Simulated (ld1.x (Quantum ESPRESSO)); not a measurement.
# An ultrasoft potential for tellurium, from input to tests

Do these settings give a usable potential? It is generated, then checked for transferability, scattering, ghosts and hardness.

The numbers are computed with ld1.x (Quantum ESPRESSO) 7.5 (PBE, scalar-relativistic, spin-unpolarised reference atom).

### 1 Settings

The settings as typed:

```
element                 : tellurium (Te, Z = 52)
type                    : ultrasoft
frozen core             : [Kr] 4d10
valence charge          : 6
reference configuration : 5s2 5p3.5 (charge +0.5)
partial waves           : 5s (bound): rcut 1.60, rcutus 2.15 bohr; 5s channel at 0.7 Ry: rcut 1.60, rcutus 2.15 bohr; 5p (bound): rcut 1.65, rcutus 1.95 bohr; 5p channel at 0.55 Ry: rcut 1.65, rcutus 1.95 bohr; 5d channel at 0.05 Ry: rcut 1.25, rcutus 1.70 bohr
local potential         : all-electron potential smoothed inside 1.95 bohr (lloc = -1)
core correction         : Bessel-smoothed model core inside 1.55 bohr
augmentation charge     : built from norm-conserving waves at rcut, not smoothed further
```

The nodes and maxima of the atom's own shells, from an earlier all-electron run, set the scale for the radii.

All-electron outer shells of the reference configuration (PBE, scalar-relativistic, ld1.x):

```csv
shell,level (eV),outermost node (bohr),outermost maximum (bohr)
4d,-45.98,0.36,0.81
5s,-19.14,0.91,1.80
5p,-9.69,1.00,2.14
5d,-1.10,1.26,4.59
```

### 2 The generation run

Input file Te.in:

```
 &input
   title='Te', zed=52., rel=1, dft='PBE', iswitch=3,
   config='[Kr] 4d10 5s2 5p3.5 5d-2',
   nld=3, rlderiv=2.35, eminld=-3.0, emaxld=5.0, deld=0.02
 /
 &inputp
   pseudotype=3, tm=.true., lloc=-1, rcloc=1.95,
   nlcc=.true., new_core_ps=.true., rcore=1.55,
   file_pseudopw='Te.UPF', file_wfcaegen='ae.wfc', file_wfcncgen='nc.wfc', file_beta='beta', file_chi='chi', file_wfcusgen='us.wfc'
 /
5
5S  1  0   2.00   0.00  1.60  2.15  0.0
5S  1  0   0.00   0.70  1.60  2.15  0.0
5P  2  1   3.50   0.00  1.65  1.95  0.0
5P  2  1   0.00   0.55  1.65  1.95  0.0
5D  3  2  -2.00   0.05  1.25  1.70  0.0
 &test
   configts(1)='5s2 5p3.5'
 /
```

On the command line:

```
ld1.x < Te.in > Te.out
```

What the program wrote to Te.out (without the banner and most projector matrices):

```text
     Program LD1 v.7.5

     !!!!!!!!!!!!!!!!!!! WARNING !!!!!!!!!!!!!!!!!!!!!!!
     Message from routine ld1_readin:
     US requires at least two energies per channel 5D
     !!!!!!!!!!!!!!!!!!!!!!!!!!!!!!!!!!!!!!!!!!!!!!!!!!!
     --------------------------- All-electron run ----------------------------

     Te
     scalar relativistic calculation

     atomic number is 52.00
     dft =PBE   lsd =0 sic =0 latt =0  beta=0.20 tr2=1.0E-14
     Exchange-correlation= PBE
                           (   1   4   3   4   0   0   0)
     mesh =1245 r(mesh) =  99.36066 a.u. xmin = -7.00 dx = 0.01250
     1 Ry =  13.60569312 eV, c = 137.03599908

     n l     nl                  e(Ry)          e(Ha)          e(eV)
     1 0     1S 1( 2.00)     -2325.0328     -1162.5164    -31633.6830
     2 0     2S 1( 2.00)      -356.8142      -178.4071     -4854.7041
     2 1     2P 1( 6.00)      -320.3333      -160.1666     -4358.3565
     3 0     3S 1( 2.00)       -71.2638       -35.6319      -969.5927
     3 1     3P 1( 6.00)       -59.4065       -29.7033      -808.2669
     4 0     4S 1( 2.00)       -12.4013        -6.2006      -168.7278
     4 1     4P 1( 6.00)        -8.7278        -4.3639      -118.7479
     3 2     3D 1(10.00)       -41.4832       -20.7416      -564.4081
     4 2     4D 1(10.00)        -3.3796        -1.6898       -45.9822
     5 0     5S 1( 2.00)        -1.4066        -0.7033       -19.1379
     5 1     5P 1( 3.50)        -0.7121        -0.3560        -9.6880

     final scf error:  2.7E-15 reached in  25 iterations

     Etot =  -13588.683276 Ry,   -6794.341638 Ha, -184883.454599 eV

     Ekin =   14237.877067 Ry,    7118.938533 Ha,  193716.186096 eV
     Encl =  -32855.772411 Ry,  -16427.886206 Ha, -447025.556744 eV
     Eh   =    5379.998998 Ry,    2689.999499 Ha,   73198.615369 eV
     Exc  =    -350.786930 Ry,    -175.393465 Ha,   -4772.699319 eV

     normalization and overlap integrals

     s(1S/1S) =  1.000000  <r> =   0.0278  <r2> =    0.0010  r(max) =   0.0178
     s(2S/2S) =  1.000000  <r> =   0.1198  <r2> =    0.0169  r(max) =   0.1014
     s(2P/2P) =  1.000000  <r> =   0.1048  <r2> =    0.0134  r(max) =   0.0810
     s(3S/3S) =  1.000000  <r> =   0.3221  <r2> =    0.1186  r(max) =   0.2934
     s(3P/3P) =  1.000000  <r> =   0.3202  <r2> =    0.1189  r(max) =   0.2861
     s(4S/4S) =  1.000000  <r> =   0.7646  <r2> =    0.6607  r(max) =   0.7038
     s(4P/4P) =  1.000000  <r> =   0.8210  <r2> =    0.7687  r(max) =   0.7399
     s(3D/3D) =  1.000000  <r> =   0.2968  <r2> =    0.1043  r(max) =   0.2372
     s(4D/4D) =  1.000000  <r> =   0.9713  <r2> =    1.1091  r(max) =   0.8076
     s(5S/5S) =  1.000000  <r> =   2.0594  <r2> =    4.8042  r(max) =   1.7972
     s(5P/5P) =  1.000000  <r> =   2.5684  <r2> =    7.5796  r(max) =   2.1410

     ------------------------ End of All-electron run ------------------------

     --------------------- Generating US pseudopotential ---------------------

      Generating local potential from pseudized AE potential:
      Matching radius rcloc =   1.9500

      Local pseudo, rcloc= 1.962 Estimated cut-off energy=     6.32 Ry

      Computing core charge for nlcc:

       r > 1.57 : true rho core
      Core charge pseudized with two Bessel functions
      Integrated core pseudo-charge :  14.14

      Wfc   5S  rcut= 1.606  Using Troullier-Martins method
      Wfc-us  5S rcutus= 2.168  Estimated cut-off energy=    10.21 Ry

      Wfc   5S  rcut= 1.606  Using Troullier-Martins method
      Wfc-us  5S rcutus= 2.168  Estimated cut-off energy=    15.87 Ry

      Wfc   5P  rcut= 1.647  Using Troullier-Martins method
      Wfc-us  5P rcutus= 1.962  Estimated cut-off energy=    19.04 Ry

      Wfc   5P  rcut= 1.647  Using Troullier-Martins method
      Wfc-us  5P rcutus= 1.962  Estimated cut-off energy=    20.90 Ry
     Message from routine find_coeff:
     giving up minimization, the error is still 0.2080E+03

      Wfc   5D  rcut= 1.251  Using Troullier-Martins method
      Wfc-us  5D rcutus= 1.688  Estimated cut-off energy=    75.55 Ry

     ------------------- End of pseudopotential generation -------------------

     [... the all-electron block is printed once more ...]


     Computing logarithmic derivative in   2.35144
     Computing logarithmic derivative in   2.35144
     Computing the partial wave expansion
     R is outside the sphere for l=    0 j= 0.00
     R is outside the sphere for l=    0 j= 0.00
     R is outside the sphere for l=    1 j= 0.00
     R is outside the sphere for l=    1 j= 0.00
     R is outside the sphere for l=    2 j= 0.00

     ---------------------- Testing the pseudopotential ----------------------

     Te
     scalar relativistic calculation

     atomic number is 52.00   valence charge is  6.00
     dft =PBE   lsd =0 sic =0 latt =0  beta=0.20 tr2=1.0E-14
     mesh =1245 r(mesh) =  99.36066 xmin = -7.00 dx = 0.01250

     n l     nl             e AE (Ry)        e PS (Ry)    De AE-PS (Ry)
     1 0     5S   1( 2.00)       -1.40661       -1.40661        0.00000
     2 1     5P   1( 3.50)       -0.71205       -0.71206        0.00000

     eps = 1.0E-15  iter =  3

     Etot =  -13588.683276 Ry,   -6794.341638 Ha, -184883.454599 eV
     Etotps =   -41.413137 Ry,     -20.706569 Ha,    -563.454436 eV

     Ekin =       4.762266 Ry,       2.381133 Ha,      64.793932 eV
     Encl =     -31.109871 Ry,     -15.554936 Ha,    -423.271362 eV
     Ehrt =      11.440174 Ry,       5.720087 Ha,     155.651490 eV
     Ecxc =     -29.485806 Ry,     -14.742903 Ha,    -401.174822 eV
     (Ecc =     -25.331559 Ry,     -12.665780 Ha,    -344.653420 eV)
     Epseu=       2.980100 Ry,       1.490050 Ha,      40.546326 eV

     ---------------------- End of pseudopotential test ----------------------
```

Wall time 1.6 s (1 thread of Neoverse-V2, shared host). This counts the later configuration tests of the new file too.

Partial waves on a coarse radial grid (AE all-electron, PS pseudo):

```csv
r (bohr),5s AE,5s PS,5p AE,5p PS
0.108,-0.1226,0.0967,-0.0461,0.0040
0.215,0.2509,0.1911,0.2021,0.0158
0.322,0.1343,0.2825,0.1039,0.0351
0.430,-0.1779,0.3705,-0.1207,0.0620
0.538,-0.3750,0.4530,-0.2792,0.0957
0.645,-0.3942,0.5282,-0.3242,0.1354
0.752,-0.2820,0.5960,-0.2766,0.1804
0.860,-0.0996,0.6563,-0.1707,0.2303
0.968,0.1019,0.7079,-0.0381,0.2836
1.075,0.2899,0.7503,0.0983,0.3386
1.182,0.4510,0.7840,0.2269,0.3943
1.290,0.5806,0.8091,0.3422,0.4499
1.398,0.6773,0.8258,0.4401,0.5032
1.505,0.7432,0.8341,0.5194,0.5525
1.612,0.7836,0.8349,0.5821,0.5966
1.720,0.8029,0.8286,0.6299,0.6346
1.828,0.8047,0.8155,0.6640,0.6647
1.935,0.7931,0.7964,0.6859,0.6859
2.042,0.7711,0.7716,0.6975,0.6975
2.150,0.7411,0.7411,0.7006,0.7006
2.258,0.7057,0.7057,0.6965,0.6965
2.365,0.6671,0.6671,0.6865,0.6865
2.472,0.6265,0.6265,0.6717,0.6717
2.580,0.5846,0.5846,0.6530,0.6530
2.688,0.5428,0.5428,0.6314,0.6314
2.795,0.5022,0.5022,0.6079,0.6079
```

### 3 Transferability test

Input file Te.test.in:

```
 &input
   title='Te', zed=52., rel=1, dft='PBE', iswitch=2,
   config='[Kr] 4d10 5s2 5p3.5 5d-2'
 /
 &test
   file_pseudo='Te.UPF', nconf=8,
   configts(1)='5s2 5p3.5',
   configts(2)='5s2 5p4',
   configts(3)='5s2 5p3',
   configts(4)='5s2 5p2',
   configts(5)='5s2 5p4.3',
   configts(6)='5s1 5p4',
   configts(7)='5s2 5p0',
   configts(8)='5s2 5p1'
 /
```

On the command line:

```
ld1.x < Te.test.in > Te.test.out
```

Te.test.out, the pseudopotential blocks:

```text
     ---------------------- Testing the pseudopotential ----------------------

     Te
     scalar relativistic calculation

     atomic number is 52.00   valence charge is  6.00
     dft =PBE   lsd =0 sic =0 latt =0  beta=0.20 tr2=1.0E-14
     mesh =1245 r(mesh) =  99.36066 xmin = -7.00 dx = 0.01250

     n l     nl             e AE (Ry)        e PS (Ry)    De AE-PS (Ry)
     1 0     5S   1( 2.00)       -1.40661       -1.40661        0.00000
     2 1     5P   1( 3.50)       -0.71205       -0.71206        0.00000

     eps = 1.0E-15  iter =  3

     Etot =  -13588.683276 Ry,   -6794.341638 Ha, -184883.454598 eV
     Etotps =   -41.413137 Ry,     -20.706569 Ha,    -563.454436 eV

     Ekin =       4.762266 Ry,       2.381133 Ha,      64.793932 eV
     Encl =     -31.109871 Ry,     -15.554936 Ha,    -423.271362 eV
     Ehrt =      11.440174 Ry,       5.720087 Ha,     155.651490 eV
     Ecxc =     -29.485806 Ry,     -14.742903 Ha,    -401.174822 eV
     (Ecc =     -25.331559 Ry,     -12.665780 Ha,    -344.653420 eV)
     Epseu=       2.980100 Ry,       1.490050 Ha,      40.546326 eV

     ---------------------- End of pseudopotential test ----------------------

     ---------------------- Testing the pseudopotential ----------------------

     Te
     [...]
     n l     nl             e AE (Ry)        e PS (Ry)    De AE-PS (Ry)
     1 0     5S   1( 2.00)       -1.11044       -1.11006       -0.00038
     2 1     5P   1( 4.00)       -0.43754       -0.43741       -0.00014

     eps = 4.4E-15  iter =  7

     Etot =  -13588.969734 Ry,   -6794.484867 Ha, -184887.352059 eV
     Etotps =   -41.699625 Ry,     -20.849813 Ha,    -567.352304 eV
     dEtot_ae =      -0.286458 Ry
     dEtot_ps =      -0.286488 Ry,   Delta E=       0.000030 Ry

     [...]
     ---------------------- End of pseudopotential test ----------------------

     ---------------------- Testing the pseudopotential ----------------------

     Te
     [...]
     n l     nl             e AE (Ry)        e PS (Ry)    De AE-PS (Ry)
     1 0     5S   1( 2.00)       -1.72300       -1.72379        0.00079
     2 1     5P   1( 3.00)       -1.00564       -1.00606        0.00041

     eps = 2.6E-15  iter = 11

     Etot =  -13588.254684 Ry,   -6794.127342 Ha, -184877.623306 eV
     Etotps =   -40.984348 Ry,     -20.492174 Ha,    -557.620459 eV
     dEtot_ae =       0.428592 Ry
     dEtot_ps =       0.428789 Ry,   Delta E=      -0.000197 Ry

     [...]
     ---------------------- End of pseudopotential test ----------------------

     ---------------------- Testing the pseudopotential ----------------------

     Te
     [...]
     n l     nl             e AE (Ry)        e PS (Ry)    De AE-PS (Ry)
     1 0     5S   1( 2.00)       -2.40445       -2.40853        0.00408
     2 1     5P   1( 2.00)       -1.63930       -1.64184        0.00254

     eps = 7.8E-16  iter =  9

     Etot =  -13586.937253 Ry,   -6793.468626 Ha, -184859.698745 eV
     Etotps =   -39.665269 Ry,     -19.832635 Ha,    -539.673481 eV
     dEtot_ae =       1.746023 Ry
     dEtot_ps =       1.747868 Ry,   Delta E=      -0.001845 Ry

     [...]
     ---------------------- End of pseudopotential test ----------------------

     ---------------------- Testing the pseudopotential ----------------------

     Te
     [...]
     n l     nl             e AE (Ry)        e PS (Ry)    De AE-PS (Ry)
     1 0     5S   1( 2.00)       -0.94445       -0.94398       -0.00047
     2 1     5P   1( 4.30)       -0.28375       -0.28362       -0.00014

     eps = 3.9E-15  iter =  7

     Etot =  -13589.077671 Ry,   -6794.538835 Ha, -184888.820609 eV
     Etotps =   -41.807551 Ry,     -20.903775 Ha,    -568.820707 eV
     dEtot_ae =      -0.394395 Ry
     dEtot_ps =      -0.394414 Ry,   Delta E=       0.000019 Ry

     [...]
     ---------------------- End of pseudopotential test ----------------------

     ---------------------- Testing the pseudopotential ----------------------

     Te
     [...]
     n l     nl             e AE (Ry)        e PS (Ry)    De AE-PS (Ry)
     1 0     5S   1( 1.00)       -1.78038       -1.78333        0.00295
     2 1     5P   1( 4.00)       -1.05093       -1.05225        0.00132

     eps = 6.7E-15  iter = 11

     Etot =  -13587.531278 Ry,   -6793.765639 Ha, -184867.780870 eV
     Etotps =   -40.259886 Ry,     -20.129943 Ha,    -547.763648 eV
     dEtot_ae =       1.151998 Ry
     dEtot_ps =       1.153252 Ry,   Delta E=      -0.001254 Ry

     [...]
     ---------------------- End of pseudopotential test ----------------------

     ---------------------- Testing the pseudopotential ----------------------

     Te
     [...]
     n l     nl             e AE (Ry)        e PS (Ry)    De AE-PS (Ry)
     1 0     5S   1( 2.00)       -3.91293       -3.93435        0.02142  !
     2 1     5P   1( 0.00)       -3.04765       -3.06366        0.01601  !

     eps = 2.0E-15  iter =  7

     Etot =  -13582.278844 Ry,   -6791.139422 Ha, -184796.317860 eV
     Etotps =   -34.989592 Ry,     -17.494796 Ha,    -476.057656 eV
     dEtot_ae =       6.404432 Ry
     dEtot_ps =       6.423545 Ry,   Delta E=      -0.019113 Ry

     [...]
     ---------------------- End of pseudopotential test ----------------------

     ---------------------- Testing the pseudopotential ----------------------

     Te
     [...]
     n l     nl             e AE (Ry)        e PS (Ry)    De AE-PS (Ry)
     1 0     5S   1( 2.00)       -3.13782       -3.14842        0.01060  !
     2 1     5P   1( 1.00)       -2.32305       -2.33042        0.00737  !

     eps = 1.5E-15  iter =  9

     Etot =  -13584.960316 Ry,   -6792.480158 Ha, -184832.801151 eV
     Etotps =   -37.683122 Ry,     -18.841561 Ha,    -512.704998 eV
     dEtot_ae =       3.722960 Ry
     dEtot_ps =       3.730015 Ry,   Delta E=      -0.007055 Ry

     [...]
     ---------------------- End of pseudopotential test ----------------------
```

The tests as a table, with energies relative to 5s2 5p3.5. The frozen-core shift comes from a second all-electron run, not shown, with the core orbitals held at their reference shape; it is that run's ΔE less the relaxed one.

```csv
valence configuration,charge,ΔE all-electron (eV),error AE − PS (meV),frozen-core shift (meV)
5s2 5p4,0,-3.897,+0.4,0.0
5s2 5p3,+1,5.831,-2.7,+2.7
5s2 5p2,+2,23.756,-25,+30
5s2 5p4.3,-0.3,-5.366,+0.3,+0.4
5s1 5p4,+1,15.674,-17,+19
5s2 5p0,+4,87.137,-260,+339
5s2 5p1,+3,50.653,-96,+120
```

### 4 Does it scatter like the atom?

Taken from the files of the generation run. The phase is arctan(r·u′/u) with u = r·R, unwrapped, with energies in Ry. A pole is an energy at which the radial function vanishes at the test radius. The pseudo phase is shifted by a multiple of π to meet the all-electron one at the reference energy. Levels narrower than the energy grid can be missing from the poles. Left out: d, where the overlap operator is not positive , so their phases aren't trusted. The last column is the largest difference on the grid between −1 and +1 Ry.

| channel | radius (bohr) | reference (Ry) | poles AE | poles PS | window around the reference with phases within 0.05 rad (Ry) | largest difference near zero (rad) |
| --- | --- | --- | --- | --- | --- | --- |
| s | 2.35 | -1.41 | 0.27 | 0.27, 3.96 | below 3.5 | 0.000 |
| p | 2.35 | -0.71 | 1.79 | 1.80 | the whole range | 0.000 |

Phases (rad) along the scan:

```csv
E (Ry),s AE,s PS,p AE,p PS
-3.00,1.109,1.108,1.230,1.230
-2.52,0.924,0.923,1.168,1.168
-2.04,0.420,0.419,1.065,1.064
-1.56,-0.655,-0.655,0.862,0.861
-1.08,-1.212,-1.212,0.366,0.366
-0.60,-1.415,-1.415,-0.556,-0.556
-0.12,-1.517,-1.517,-1.109,-1.109
0.36,-1.581,-1.581,-1.335,-1.335
0.84,-1.629,-1.629,-1.450,-1.450
1.32,-1.671,-1.670,-1.521,-1.520
1.80,-1.711,-1.710,-1.571,-1.571
2.28,-1.754,-1.754,-1.612,-1.611
2.76,-1.807,-1.808,-1.648,-1.647
3.24,-1.877,-1.891,-1.684,-1.682
3.72,-1.986,-2.190,-1.722,-1.720
4.20,-2.181,-5.051,-1.767,-1.765
4.68,-2.603,-5.354,-1.825,-1.825
```

### 5 Cutoff and ghost test in a Bessel basis

A separate test, outside the generator: the pseudo-atom's Hamiltonian at the reference potential is diagonalised in spherical Bessel functions j_l(qr) that vanish at 20 bohr, with q² up to the cutoff.

No cutoffs are read. The overlap operator is not positive in d (lowest eigenvalue -0.206), so the test is not defined there. The ghost test is not conclusive.

### 6 What came out

```
                                                quantity                  value
                                                 cutoffs         not determined
                                            bound ghosts         not determined
                            largest test error (AE − PS)  -260 meV, for 5s2 5p0
largest phase difference near zero energy, channels read              0.000 rad
         lowest eigenvalue of the overlap (Bessel basis)             -0.206 (d)
```

What this shows: The overlap operator is not positive definite in d, so a plane-wave run would break down once the basis is large enough. The worst unpolarised test, 5s2 5p0, is off by 260 meV on 87.1 eV; by total energies transferability rates as fair for so large an energy. That test lies far up in energy; among those under 40 eV, nearer to bonding, the largest error is 25 meV. Freezing the core accounts for most of it. No cutoffs are read. Ghosts could not be judged. Near zero energy the phases of the channels with partial waves that could be evaluated agree within 0.001 rad. All of this concerns the isolated atom, not yet a solid.
